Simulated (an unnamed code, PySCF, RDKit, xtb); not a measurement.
**C2H3I: a search for the lowest isomer**

Only the formula C2H3I is given. Aim: find the structure of lowest free energy at 298.15 K, then its properties.

The funnel: GFN2-xTB relaxations, single points with a density functional, relaxations at PBE0-D4/def2-TZVP, harmonic vibrations, and a last energy at a higher level. All values are calculated.

6 further runs of the same task are left out: 6 set aside as unsound or not needed.

## Step 1: Possible bonding patterns

A program enumerates the bonding patterns with one Lewis structure each (two rings at most, one unusual centre or charged pair), with their diastereomers. O–O, O–halogen and N–halogen bonds and N–N–N chains are not drawn. That gives 5 candidates.

```csv
label,SMILES,spin
c045,C=CI,singlet
c345,[CH]CI,singlet
c416,C[C]I,triplet
c419,[CH]CI,triplet
c723,C[C]I,singlet
```

Candidates are built by distance geometry, with a force field where one applies, in up to four conformers (letters a to d). 10 starts with atoms placed at random are added, to find patterns that the rules miss.

## Step 2: First filter: tight binding

All 15 starts are relaxed the same way. One of them, c271 (atoms placed at random), in full:

start.xyz reads:

```xyz
6
c271
C      0.294360    -1.516530     0.841870
C     -1.519220    -0.217520    -0.712810
I      0.492200     1.297800    -0.457340
H     -0.927620     0.157390     0.802780
H      0.534450     0.909850     1.205330
H     -1.561600    -1.435180    -0.158460
```

The run is started by

```
$ xtb start.xyz --gfn 2 --opt
```

The log of the run, shortened:

```text
* xtb version 6.7.1
[...]
          :  # basis functions                  21          :
[...]
          :  # electrons                        18          :
[...]
          :  Hamiltonian                  GFN2-xTB          :
[...]
          :  net charge                          0          :
          :  unpaired electrons                  0          :
[...]
   *** convergence criteria satisfied after 23 iterations ***
[...]
   *** GEOMETRY OPTIMIZATION CONVERGED AFTER 74 ITERATIONS ***
[...]
   *** convergence criteria satisfied after 3 iterations ***
[...]
         ::                     SUMMARY                     ::
         :::::::::::::::::::::::::::::::::::::::::::::::::::::
         :: total energy              -9.578463131148 Eh    ::
         :: gradient norm              0.000610718149 Eh/a0 ::
         :: HOMO-LUMO gap              4.421667833316 eV    ::
         ::.................................................::
         :: SCC energy                -9.697101367015 Eh    ::
         :: -> isotropic ES            0.002888154325 Eh    ::
         :: -> anisotropic ES          0.000422483563 Eh    ::
         :: -> anisotropic XC          0.005779276505 Eh    ::
         :: -> dispersion             -0.002960464062 Eh    ::
         :: repulsion energy           0.118638235866 Eh    ::
         :: add. restraining           0.000000000000 Eh    ::
         :: total charge               0.000000000000 e     ::
         :::::::::::::::::::::::::::::::::::::::::::::::::::::
[...]
         9        2.0000           -0.4060845             -11.0501 (HOMO)
        10                         -0.2435912              -6.6285 (LUMO)
[...]
     #   Z          covCN         q      C6AA      α(0)
     1   6 C        2.866     0.022    27.521     8.599
     2   6 C        2.974    -0.082    30.035     8.990
     3  53 I        1.105    -0.124   381.127    33.701
     4   1 H        0.926     0.058     2.219     2.329
     5   1 H        0.931     0.059     2.205     2.322
     6   1 H        0.926     0.066     2.127     2.281
[...]
     #   Z sym  total        # sym  WBO       # sym  WBO       # sym  WBO
 ---------------------------------------------------------------------------
     1   6 C    3.957 --     2 C    1.988     3 I    0.996     5 H    0.968
     2   6 C    3.990 --     1 C    1.988     6 H    0.973     4 H    0.961
     3  53 I    1.107 --     1 C    0.996
     4   1 H    0.997 --     2 C    0.961
     5   1 H    0.996 --     1 C    0.968
     6   1 H    0.996 --     2 C    0.973
 ---------------------------------------------------------------------------
[...]
molecular dipole:
                 x           y           z       tot (Debye)
 q only:       -0.322      -0.587      -0.007
   full:       -0.575      -1.112       0.055       3.184
molecular quadrupole (traceless):
[...]
          | TOTAL ENERGY               -9.578463131148 Eh   |
          | GRADIENT NORM               0.000610718149 Eh/α |
          | HOMO-LUMO GAP               4.421667833316 eV   |
           -------------------------------------------------
[...]
```

## Step 3: Distinct minima at GFN2-xTB

15 of the 15 relaxations converged; 7 ended on a minimum already found. 8 distinct structures remain:

```csv
label,start,SMILES after,spin,energy (kcal/mol),note
c045a,drawn and random,C=CI,singlet,0.0,
c742,random and drawn,C#C.I,singlet,26.7,fell apart
c904,random,C#C.I,singlet,26.9,fell apart
c723a,drawn,C[C]I,singlet,51.3,
c800,random,[CH]1[CH2][I]1 ‡,singlet,58.3,
c416a,drawn,C[C]I,triplet,80.9,
c419a,drawn,[CH][CH2].[I] ‡,triplet,82.2,fell apart
c256,random,[CH][CH].[H].[I] ‡,singlet,109.8,fell apart
```

‡ marks the bonded skeleton alone, with all bonds drawn single: no Lewis structure was assigned that passes a check against the bond lengths.

GFN2-xTB has no spin polarisation, so it can't rank spin states and is rough for open shells.

## Step 4: Single points on the low minima

A choice of the minima (the low ones first, few conformers of a pattern, up to a cap) and the lowest that fell apart get a single point at r2SCAN-D4/def2-SVP on the tight-binding geometry, and one at HF/STO-3G for comparison. The lowest singlets are also tried as triplets at the same geometry (label ending in t). The first, c045a:

input.yaml reads:

```yaml
crystal:
  periodic: [false, false, false]
  atoms:
    - symbol: C
      position_ang: [0.744385, -1.118661, 0.752621]
    - symbol: C
      position_ang: [1.018972, -1.578499, 1.952820]
    - symbol: I
      position_ang: [0.826574, -0.426066, 3.706838]
    - symbol: H
      position_ang: [0.399400, -0.114221, 0.577135]
    - symbol: H
      position_ang: [0.859081, -1.749917, -0.113458]
    - symbol: H
      position_ang: [1.364864, -2.578946, 2.148835]
basis:
  gaussian:
    orbitals: def2-SVP
hamiltonian:
  xc: {name: r2SCAN}
  dispersion: d4
scf:
  lower_state_search: off
```

The run is started by

```
$ dft run input.yaml --threads 2 --pin off --max-ram 4350MiB --events-out events.jsonl --progress --plain --runs-dir runs
```

The log of the run, shortened:

```text
Warning: RAYON_NUM_THREADS=2 ignored (pool sized by the plan → 2); use --threads N
Functional definition: r2SCAN
  name "r2SCAN"
[...]
806 factors; their error is unknown
[...]
mean field -10222.97328849 eV, -375.6873389717 hartree, gradient 2.1e-6 eV, S^2 0.000000; 0 other end points of the search recorded, 0 dependent functions left out
reference -10222.97329583 eV, -375.6873392416 hartree; 20, 20 occupied and 49, 49 virtual orbitals, 806 factors
Total energy: -10222.99774341 eV, -375.6882376737 hartree
Checks for a lower state left out: stability, starts, cluster_reference, orbital_swaps, neighbouring_geometries, increment
```

Wall time 2.7 s (2 threads of Intel Xeon at 2.50GHz (Skylake/Cascade Lake), shared host).

Relative energies in kcal/mol, each column from its lowest structure that stays in one piece:

```csv
label,SMILES,spin,GFN2-xTB,HF/STO-3G,r2SCAN-D4/def2-SVP
c045a,C=CI,singlet,0.0,0.0,0.0
c742,C#C.I,singlet,26.7,54.3,39.0
c416a,C[C]I,triplet,80.9,25.4,56.4
c723a,C[C]I,singlet,51.3,56.9,60.8
c800,[CH]1[CH2][I]1 ‡,singlet,58.3,77.1,68.6
c045at,C=CI,triplet,–,–,92.9
c800t,[CH]1[CH2][I]1 ‡,triplet,–,–,111.1
```

‡ marks the bonded skeleton alone, with all bonds drawn single: no Lewis structure was assigned that passes a check against the bond lengths.

## Step 5: Refinement at PBE0-D4/def2-TZVP

3 candidates are relaxed at PBE0-D4/def2-TZVP (chosen among the lowest in one piece, with other spins of them). The first, c045a:

input.yaml reads:

```yaml
crystal:
  periodic: [false, false, false]
  atoms:
    - {symbol: C, position_ang: [0.744385, -1.118661, 0.752621]}
    - {symbol: C, position_ang: [1.018972, -1.578499, 1.952820]}
    - {symbol: I, position_ang: [0.826574, -0.426066, 3.706838]}
    - {symbol: H, position_ang: [0.399400, -0.114221, 0.577135]}
    - {symbol: H, position_ang: [0.859081, -1.749917, -0.113458]}
    - {symbol: H, position_ang: [1.364864, -2.578946, 2.148835]}
basis:
  gaussian:
    orbitals: def2-TZVP
magnetization:
  spin_polarized: false
  initial_magnetization: 0
hamiltonian:
  xc: {name: PBE0}
  dispersion: d4
scf:
  lower_state_search: "off"
relax:
  f_tol: 0.003
```

The run is started by

```
$ dft run input.yaml --threads 2 --pin off --max-ram 4350MiB --events-out events.jsonl --progress --plain --runs-dir runs
```

The log of the run, shortened:

```text
Warning: RAYON_NUM_THREADS=2 ignored (pool sized by the plan → 2); use --threads N
[...]
Functional definition: PBE0
  name "PBE0"
[...]
910 factors; their error is unknown
[...]
mean field -10221.58325426 eV, -375.6362561562 hartree, gradient 6.0e-6 eV, S^2 0.000000; 0 other end points of the search recorded, 0 dependent functions left out
[...]
reference -10221.58327813 eV, -375.6362570333 hartree; 20, 20 occupied and 110, 110 virtual orbitals, 910 factors
relax step   1: F+E_penalty+E_count = -10221.67607599 eV  Δ(F+E_penalty+E_count) = +0.000e0 eV  max|allowed force component| = 4.896e-1 eV/Å  Δτ_max = 0.0000 Å  (19 SCF iters, accepted)
[...]
relax step   5: F+E_penalty+E_count = -10221.68645690 eV  Δ(F+E_penalty+E_count) = -1.170e-4 eV  max|allowed force component| = 1.339e-2 eV/Å  Δτ_max = 0.0026 Å  (23 SCF iters, accepted)
[...]
relax step   6: F+E_penalty+E_count = -10221.68649731 eV  Δ(F+E_penalty+E_count) = -4.041e-5 eV  max|allowed force component| = 2.919e-3 eV/Å  Δτ_max = 0.0033 Å  (23 SCF iters, accepted)
Total energy: -10221.68652120 eV, -375.6400511461 hartree
Atom 0 at     0.742267    -1.112324     0.753155 Å, force     0.000648    -0.002919    -0.001490 eV/Å
Atom 1 at     1.017086    -1.570904     1.959602 Å, force     0.000723    -0.001344     0.001450 eV/Å
Atom 2 at     0.830065    -0.440375     3.693368 Å, force    -0.000407     0.000456    -0.000633 eV/Å
Atom 3 at     0.395005    -0.102225     0.574645 Å, force    -0.000503     0.002505     0.000300 eV/Å
Atom 4 at     0.864276    -1.762694    -0.107431 Å, force    -0.000337     0.000649     0.001178 eV/Å
Atom 5 at     1.364576    -2.577787     2.151452 Å, force    -0.000123     0.000653    -0.000804 eV/Å
Dipole moment:     0.015271    -0.124965    -0.243640 e Å
Checks for a lower state left out: stability, starts, cluster_reference, orbital_swaps, neighbouring_geometries, increment
```

Wall time 25 s (2 threads of Intel Xeon at 2.50GHz (Skylake/Cascade Lake), shared host).

Energy change by step (eV): 0.0000, -0.0094, -0.0103, -0.0102, -0.0104, -0.0104.

After the run. Bond lengths: C1–C2 1.320 Å, C2–I3 2.078 Å, C1–H4 1.083 Å, C1–H5 1.086 Å, C2–H6 1.082 Å. Angles: C1–C2–I3 123.7°, C1–C2–H6 123.5°, I3–C2–H6 112.8°, C2–C1–H4 122.8°, C2–C1–H5 119.5°, H4–C1–H5 117.7°.

## Step 6: After refinement

```csv
label,spin,r2SCAN-D4/def2-SVP (kcal/mol),"PBE0-D4/def2-TZVP, relaxed (kcal/mol)",time
c045a,singlet,0.0,0.0,25 s
c723a,singlet,60.8,59.8,70 s
c416a,triplet,56.4,59.8,93 s
```

c045a: Bond lengths: C1–C2 1.320 Å, C2–I3 2.078 Å, C1–H4 1.083 Å, C1–H5 1.086 Å, C2–H6 1.082 Å. Angles: C1–C2–I3 123.7°, C1–C2–H6 123.5°, I3–C2–H6 112.8°, C2–C1–H4 122.8°, C2–C1–H5 119.5°, H4–C1–H5 117.7°.

c723a: Bond lengths: C1–C2 1.470 Å, C2–I3 2.078 Å, C1–H4 1.106 Å, C1–H5 1.093 Å, C1–H6 1.097 Å. Angles: C1–C2–I3 111.4°, C2–C1–H4 102.0°, C2–C1–H5 120.9°, C2–C1–H6 108.2°, H4–C1–H5 109.0°, H4–C1–H6 103.5°, H5–C1–H6 111.6°.

c416a: Bond lengths: C1–C2 1.464 Å, C2–I3 2.012 Å, C1–H4 1.098 Å, C1–H5 1.098 Å, C1–H6 1.095 Å. Angles: C1–C2–I3 132.0°, C2–C1–H4 112.2°, C2–C1–H5 112.2°, C2–C1–H6 109.1°, H4–C1–H5 108.1°, H4–C1–H6 107.6°, H5–C1–H6 107.6°.

## Step 7: Vibrations and thermal terms

The lowest few in one piece go on as finalists. Harmonic vibrations at PBE0-D4/def2-TZVP test each finalist and give the zero-point energy and the thermal terms. The first, c045a:

input.yaml reads:

```yaml
crystal:
  periodic: [false, false, false]
  atoms:
    - {symbol: C, position_ang: [0.742267, -1.112324, 0.753155]}
    - {symbol: C, position_ang: [1.017086, -1.570904, 1.959602]}
    - {symbol: I, position_ang: [0.830065, -0.440375, 3.693368]}
    - {symbol: H, position_ang: [0.395005, -0.102225, 0.574645]}
    - {symbol: H, position_ang: [0.864276, -1.762694, -0.107431]}
    - {symbol: H, position_ang: [1.364576, -2.577787, 2.151452]}
basis:
  gaussian: {orbitals: def2-TZVP}
hamiltonian: {xc: {name: PBE0}, dispersion: d4}
scf: {lower_state_search: "off"}
phonons: {}
```

The run is started by

```
$ dft run input.yaml --threads 2 --pin off --max-ram 4350MiB --events-out events.jsonl --progress --plain --runs-dir runs
```

The log of the run, shortened:

```text
Warning: RAYON_NUM_THREADS=2 ignored (pool sized by the plan → 2); use --threads N
[... 2 set-up lines as earlier in the session ...]
[...]
910 factors; their error is unknown
[...]
mean field -10221.59343583 eV, -375.6366303217 hartree, gradient 7.7e-6 eV, S^2 0.000000; 0 other end points of the search recorded, 0 dependent functions left out
[...]
reference -10221.59345972 eV, -375.6366311997 hartree; 20, 20 occupied and 110, 110 virtual orbitals, 910 factors
[...]
910 factors; their error is unknown
mean field -10221.59338402 eV, -375.6366284181 hartree, gradient 2.8e-6 eV, S^2 0.000000; 0 other end points of the search recorded, 0 dependent functions left out
[...]
reference -10221.59340792 eV, -375.6366292961 hartree; 20, 20 occupied and 110, 110 virtual orbitals, 910 factors
[...]
910 factors; their error is unknown
[...]
reference -10221.59344231 eV, -375.6366305601 hartree; 20, 20 occupied and 110, 110 virtual orbitals, 910 factors
Total energy: -10221.68652112 eV, -375.6400511433 hartree
Atom 0 at     0.742267    -1.112324     0.753155 Å, force     0.000664    -0.002953    -0.001431 eV/Å
Atom 1 at     1.017086    -1.570904     1.959602 Å, force     0.000706    -0.001310     0.001408 eV/Å
Atom 2 at     0.830065    -0.440375     3.693368 Å, force    -0.000407     0.000453    -0.000636 eV/Å
Atom 3 at     0.395005    -0.102225     0.574645 Å, force    -0.000509     0.002527     0.000295 eV/Å
Atom 4 at     0.864276    -1.762694    -0.107431 Å, force    -0.000336     0.000642     0.001168 eV/Å
Atom 5 at     1.364576    -2.577787     2.151452 Å, force    -0.000118     0.000641    -0.000804 eV/Å
Dipole moment:     0.015271    -0.124965    -0.243639 e Å
Vibrations: 312.39 559.61 563.23 947.59 985.61 1003.68 1260.27 1407.01 1667.03 3154.01 3220.16 3250.34 cm⁻¹, zero-point energy 1.136372 eV
Checks for a lower state left out: stability, starts, cluster_reference, orbital_swaps, neighbouring_geometries, increment
```

Run time: 2.4 min. Hardware: 2 threads of Intel Xeon at 2.50GHz (Skylake/Cascade Lake), shared host.

## Step 8: Zero-point energy and free-energy terms

At 298.15 K and 1 atm, ideal gas, rigid rotor and harmonic oscillator:

```csv
label,SMILES,spin,point group,lowest mode (cm⁻¹),zero-point (kcal/mol),G − E (kcal/mol)
c045a,C=CI,singlet,Cs,312,26.2,9.0
c723a,C[C]I,singlet,C1,112,24.5,6.3
c416a,C[C]I,triplet,Cs,140,25.0,6.7
```

Chiral structures get −RT ln 2 for their mirror image.

## Step 9: Last filter: a higher level

Single points at CCSD(T)/def2-TZVPP on the refined geometries decide the order.

c045a, CCSD(T)/def2-TZVPP:

Changes to input.yaml since step 7:

```diff
@@ -10,5 +10,7 @@
 basis:
-  gaussian: {orbitals: def2-TZVP}
-hamiltonian: {xc: {name: PBE0}, dispersion: d4}
-scf: {lower_state_search: "off"}
-phonons: {}
+  gaussian:
+    orbitals: def2-TZVPP
+correlation:
+  method: ccsd_t
+  frozen_orbitals: {I: 4, H: 0, C: 1}
+total_charge: 0
```

The run is started by

```
$ dft run input.yaml --threads 2 --pin off --max-ram 4350MiB --events-out events.jsonl --progress --plain --runs-dir runs
```

The log of the run, shortened:

```text
Warning: RAYON_NUM_THREADS=2 ignored (pool sized by the plan → 2); use --threads N
Functional definition: HF
  name "HF"
[...]
1093 factors; integrals over basis functions are off by at most 7.9e-4 eV
[...]
mean field -10180.89301766 eV, -374.1409175418 hartree, gradient 4.3e-6 eV, S^2 0.000000; 0 other end points of the search recorded, 0 dependent functions left out
6 core orbitals not correlated: weight in the atoms' cores, before any rotation towards them, 1.000 or more for the frozen orbitals, at most 0.000 for the correlated occupied ones
reference -10180.89301766 eV, -374.1409175418 hartree; 14, 14 occupied and 134, 134 virtual orbitals, 1093 factors
second order -22.43717217 eV of doubles, -0.00000000 eV of singles
cycle   1  -21.48669311 eV  change    9.5e-1 eV  update   9.5e-2
[...]
cycle   9  -22.11647340 eV  change   -3.5e-5 eV  update   3.0e-5
perturbative correction -0.73174789 eV, -0.0268912391 hartree
Total energy: -10203.74123895 eV, -374.9805741873 hartree
```

It took 56 s on 2 threads of Intel Xeon at 2.50GHz (Skylake/Cascade Lake), shared host; peak memory 1.3 GiB.

## Step 10: c723a at CCSD(T)/def2-TZVPP

input.yaml reads:

```yaml
crystal:
  periodic: [false, false, false]
  atoms:
    - {symbol: C, position_ang: [1.166679, -1.498977, 1.152700]}
    - {symbol: C, position_ang: [0.716936, -0.219121, 1.717661]}
    - {symbol: I, position_ang: [-0.470486, -0.509113, 3.397957]}
    - {symbol: H, position_ang: [0.572182, -1.560458, 0.222666]}
    - {symbol: H, position_ang: [1.049579, -2.431159, 1.711953]}
    - {symbol: H, position_ang: [2.194529, -1.370867, 0.790929]}
basis:
  gaussian: {orbitals: def2-TZVPP}
correlation: {method: ccsd_t, frozen_orbitals: {I: 4, H: 0, C: 1}}
```

The run is started by

```
$ dft run input.yaml --threads 2 --pin off --max-ram 4350MiB --events-out events.jsonl --progress --plain --runs-dir runs
```

The log of the run, shortened:

```text
Warning: RAYON_NUM_THREADS=2 ignored (pool sized by the plan → 2); use --threads N
[... 2 set-up lines as earlier in the session ...]
[...]
1093 factors; integrals over basis functions are off by at most 9.2e-4 eV
[...]
mean field -10178.41298132 eV, -374.0497778875 hartree, gradient 2.7e-6 eV, S^2 0.000000; 0 other end points of the search recorded, 0 dependent functions left out; unrestricted orbitals would lower it
6 core orbitals not correlated: weight in the atoms' cores, before any rotation towards them, 1.000 or more for the frozen orbitals, at most 0.000 for the correlated occupied ones
reference -10178.41298132 eV, -374.0497778875 hartree; 14, 14 occupied and 134, 134 virtual orbitals, 1093 factors
second order -22.08224496 eV of doubles, -0.00000000 eV of singles
cycle   1  -21.27093118 eV  change    8.1e-1 eV  update   1.2e-1
[...]
cycle  12  -21.97665569 eV  change   -7.1e-6 eV  update   1.2e-5
perturbative correction -0.74765148 eV, -0.0274756851 hartree
Total energy: -10201.13728849 eV, -374.8848807728 hartree
```

Wall time 61 s (2 threads of Intel Xeon at 2.50GHz (Skylake/Cascade Lake), shared host); peak memory 1.3 GiB.

For c723a the log finds that unrestricted Hartree-Fock orbitals lie lower, a sign to watch the closed-shell reference there.

## Step 11: Putting it together

Energies in kcal/mol from c045a; G adds the thermal terms to the CCSD(T)/def2-TZVPP energy. The columns left of the relaxed level are at the tight-binding geometries.

```csv
label,SMILES,spin,HF/STO-3G,r2SCAN-D4/def2-SVP,PBE0-D4/def2-TZVP,HF/def2-TZVPP,MP2/def2-TZVPP,CCSD(T)/def2-TZVPP,G,share at equilibrium,T1
c045a,C=CI,singlet,0.0,0.0,0.0,0.0,0.0,0.0,0.0,100.0 %,0.010
c723a,C[C]I,singlet,56.9,60.8,59.8,57.2,65.4,60.0,57.4,< 0.1 %,0.018
c416a,C[C]I,triplet,25.4,56.4,59.8,39.8,68.8,64.9,62.6,< 0.1 %,0.017
```

Lowest found: c045a, `C=CI`, a singlet of point group Cs. Bond lengths: C1–C2 1.320 Å, C2–I3 2.078 Å, C1–H4 1.083 Å, C1–H5 1.086 Å, C2–H6 1.082 Å. Angles: C1–C2–I3 123.7°, C1–C2–H6 123.5°, I3–C2–H6 112.8°, C2–C1–H4 122.8°, C2–C1–H5 119.5°, H4–C1–H5 117.7°.

```xyz
6

C     0.7423   -1.1123    0.7532
C     1.0171   -1.5709    1.9596
I     0.8301   -0.4404    3.6934
H     0.3950   -0.1022    0.5746
H     0.8643   -1.7627   -0.1074
H     1.3646   -2.5778    2.1515
```

## Step 12: Density, orbitals and dipole (PBE0/def2-TZVPD)

input.yaml reads:

```yaml
crystal:
  periodic: [false, false, false]
  atoms:
    - {symbol: C, position_ang: [0.742267, -1.112324, 0.753155]}
    - {symbol: C, position_ang: [1.017086, -1.570904, 1.959602]}
    - {symbol: I, position_ang: [0.830065, -0.440375, 3.693368]}
    - {symbol: H, position_ang: [0.395005, -0.102225, 0.574645]}
    - {symbol: H, position_ang: [0.864276, -1.762694, -0.107431]}
    - {symbol: H, position_ang: [1.364576, -2.577787, 2.151452]}
basis:
  gaussian:
    orbitals: def2-TZVPD
output:
  forces: true
  orbitals: {seedname: orbitals}
hamiltonian:
  xc: {name: PBE0}
```

The run is started by

```
$ dft run input.yaml --threads 2 --pin off --max-ram 4350MiB --events-out events.jsonl --progress --plain --runs-dir runs
```

The log of the run, shortened:

```text
Warning: RAYON_NUM_THREADS=2 ignored (pool sized by the plan → 2); use --threads N
[... 2 set-up lines as earlier in the session ...]
[...]
960 factors; their error is unknown
[...]
mean field -10221.60491424 eV, -375.6370521456 hartree, gradient 2.3e-5 eV, S^2 0.000000; 0 other end points of the search recorded, 0 dependent functions left out
[...]
reference -10221.60494459 eV, -375.6370532610 hartree; 20, 20 occupied and 140, 140 virtual orbitals, 960 factors
Total energy: -10221.60494459 eV, -375.6370532610 hartree
Atom 0 at     0.742267    -1.112324     0.753155 Å, force    -0.002812     0.004032    -0.012992 eV/Å
Atom 1 at     1.017086    -1.570904     1.959602 Å, force     0.003718    -0.008860     0.006759 eV/Å
Atom 2 at     0.830065    -0.440375     3.693368 Å, force    -0.000637     0.005097     0.011647 eV/Å
Atom 3 at     0.395005    -0.102225     0.574645 Å, force    -0.002105     0.006333    -0.003130 eV/Å
Atom 4 at     0.864276    -1.762694    -0.107431 Å, force     0.000920    -0.004188    -0.001860 eV/Å
Atom 5 at     1.364576    -2.577787     2.151452 Å, force     0.000915    -0.002413    -0.000424 eV/Å
Dipole moment:     0.014320    -0.122075    -0.243745 e Å
```

Run time: 4.8 s. Hardware: 2 threads of Intel Xeon at 2.50GHz (Skylake/Cascade Lake), shared host.

[end of part 1 of 2]
